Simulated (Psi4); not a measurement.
# C3HFN2O (SMILES O=CF.[C-]#[N+][N+]#[C-]): SAPT(DFT)/jun-cc-pVDZ (density fitting, density fitting for correlation, fragments set, sapt dft functional pbe, sapt dft grac shift a 0.2, sapt dft grac shift b 0.1)

Wanted: the interaction energy of C3HFN2O. Input form: a Python script.

The calculation is run with Psi4 1.11.

2 further runs of the same task are left out: 2 set aside as unsound or not needed. Runs told in other sessions of the task aren't counted.

## Step 1: The structure to begin with

The species is C3HFN2O (8 atoms), meant as a singlet with charge 0. As SMILES, `O=CF.[C-]#[N+][N+]#[C-]`. The parts were moved apart from a relaxed complex, to 1.4 times its contact distance, each keeping its shape in the complex.

Bond lengths: O1–C2 1.171 Å, C2–F3 1.347 Å, C5–N6 1.168 Å, N6–N7 1.265 Å, N7–C8 1.167 Å, C2–H4 1.097 Å. Angles: O1–C2–F3 121.9°, C5–N6–N7 179.6°, N6–N7–C8 179.8°, O1–C2–H4 129.7°, F3–C2–H4 108.4°.

## Step 2: The interaction energy at SAPT(DFT)/jun-cc-pVDZ (density fitting, density fitting for correlation, fragments set, sapt dft functional pbe, sapt dft grac shift a 0.2, sapt dft grac shift b 0.1)

calc.py

```python
import psi4

psi4.set_memory(1600000000)
psi4.set_num_threads(1)
psi4.set_output_file('run.log', False)

mol = psi4.geometry("""
0 1
O     -3.272040     0.375850     0.337730
C     -2.168900     0.251420    -0.035100
F     -1.293460    -0.560550     0.589400
H     -1.657720     0.724100    -0.883230
--
0 1
C      4.327330    -1.189450     0.977770
N      3.535810    -0.609950     0.343940
N      2.684950     0.020960    -0.347470
C      1.902500     0.605180    -0.987280
symmetry c1
no_reorient
no_com
""")

psi4.set_options({
    'basis': 'jun-cc-pVDZ',
    'reference': 'rhf',
    'scf_type': 'df',
    'freeze_core': 'true',
    'sapt_dft_functional': 'pbe',
    'sapt_dft_grac_shift_a': 0.2,
    'sapt_dft_grac_shift_b': 0.1,
})

e, wfn = psi4.energy('sapt(dft)', return_wfn=True)
print(f'total energy {e:.8f} hartree = {e * 27.211386:.5f} eV')
for k, v in sorted(psi4.core.scalar_variables().items()):
    print(f'{k:45s} {v:18.10f}')
```

Launch:

```sh
$ python calc.py
```

run.log:

```text
[...]
Warning! The default value of SAPT_DFT_EXCH_DISP_SCALE_SCHEME has changed from DISP to FIXED. Please be careful comparing results with earlier versions.
[...]
  Running in c1 symmetry.
[...]
  Nuclear repulsion =  213.219368568014005
[...]
  Multiplicity = 1
[...]
  Nalpha       = 25
  Nbeta        = 25
[...]
    Number of basis functions: 131
[...]
   @DF-RHF iter   1:  -397.16180193671977   -1.63570e+00   3.99357e-03 ADIIS/DIIS
[...]
    Electrostatics                   -1.38591833 [mEh]     -0.86967688 [kcal/mol]     -3.63872808 [kJ/mol]
[...]
    Exchange                          0.29213815 [mEh]      0.18331946 [kcal/mol]      0.76700861 [kJ/mol]
[...]
   @DF-RKS iter  11:  -185.35022009916455    1.13172e-09   9.81579e-09 DIIS
[...]
    Orbital Energies [Eh]
    ---------------------
    Doubly Occupied:
       1A    -14.241761     2A    -14.241665     3A    -10.099544
       4A    -10.099356     5A     -1.150202     6A     -0.994606
       7A     -0.870973     8A     -0.587371     9A     -0.587370
      10A     -0.440739    11A     -0.440738    12A     -0.422897
      13A     -0.410444
[...]
  @DF-RKS Final Energy:  -185.35022009916455
   => Energetics <=
    Nuclear Repulsion Energy =             82.1307971067191573
    One-Electron Energy =                -411.0162553027138301
    Two-Electron Energy =                 167.8031060873229023
    DFT Exchange-Correlation Energy =     -24.2678679904927996
    Empirical Dispersion Energy =           0.0000000000000000
    VV10 Nonlocal Energy =                  0.0000000000000000
    Total Energy =                       -185.3502200991645452
[...]
 Multipole Moments:
 ------------------------------------------------------------------------------------
     Multipole            Electronic (a.u.)      Nuclear  (a.u.)        Total (a.u.)
 ------------------------------------------------------------------------------------
 L = 1.  Multiply by 2.5417464519 to convert [e a0] to [Debye]
 Dipole X            :       -152.9267247          152.9247639           -0.0019608
 Dipole Y            :         14.4141616          -14.4158702           -0.0017086
 Dipole Z            :          0.1566887           -0.1545229            0.0021658
 Magnitude           :                                                    0.0033845
[...]
    Exchange                          0.47706890 [mEh]      0.29936525 [kcal/mol]      1.25254422 [kJ/mol]
[...]
    Induction                        -0.10254653 [mEh]     -0.06434892 [kcal/mol]     -0.26923589 [kJ/mol]
[...]
    Dispersion                       -0.58345767 [mEh]     -0.36612522 [kcal/mol]     -1.53186790 [kJ/mol]
[...]
    Total SAPT(DFT)                  -1.53863282 [mEh]     -0.96550667 [kcal/mol]     -4.03967990 [kJ/mol]
[...]
Warning! sapt(dft) does not have an associated derived wavefunction. The returned wavefunction is the dimer SCF wavefunction.
[...]
```

It took 56 s on 1 thread of AMD EPYC 7B13 (Zen 3), shared host; peak memory 0.93 GiB.

## Step 3: Outcome

Level: SAPT(DFT)/jun-cc-pVDZ (density fitting, density fitting for correlation, fragments set, sapt dft functional pbe, sapt dft grac shift a 0.2, sapt dft grac shift b 0.1).

| quantity | value |
| --- | --- |
| interaction energy | -4.04 kJ/mol |
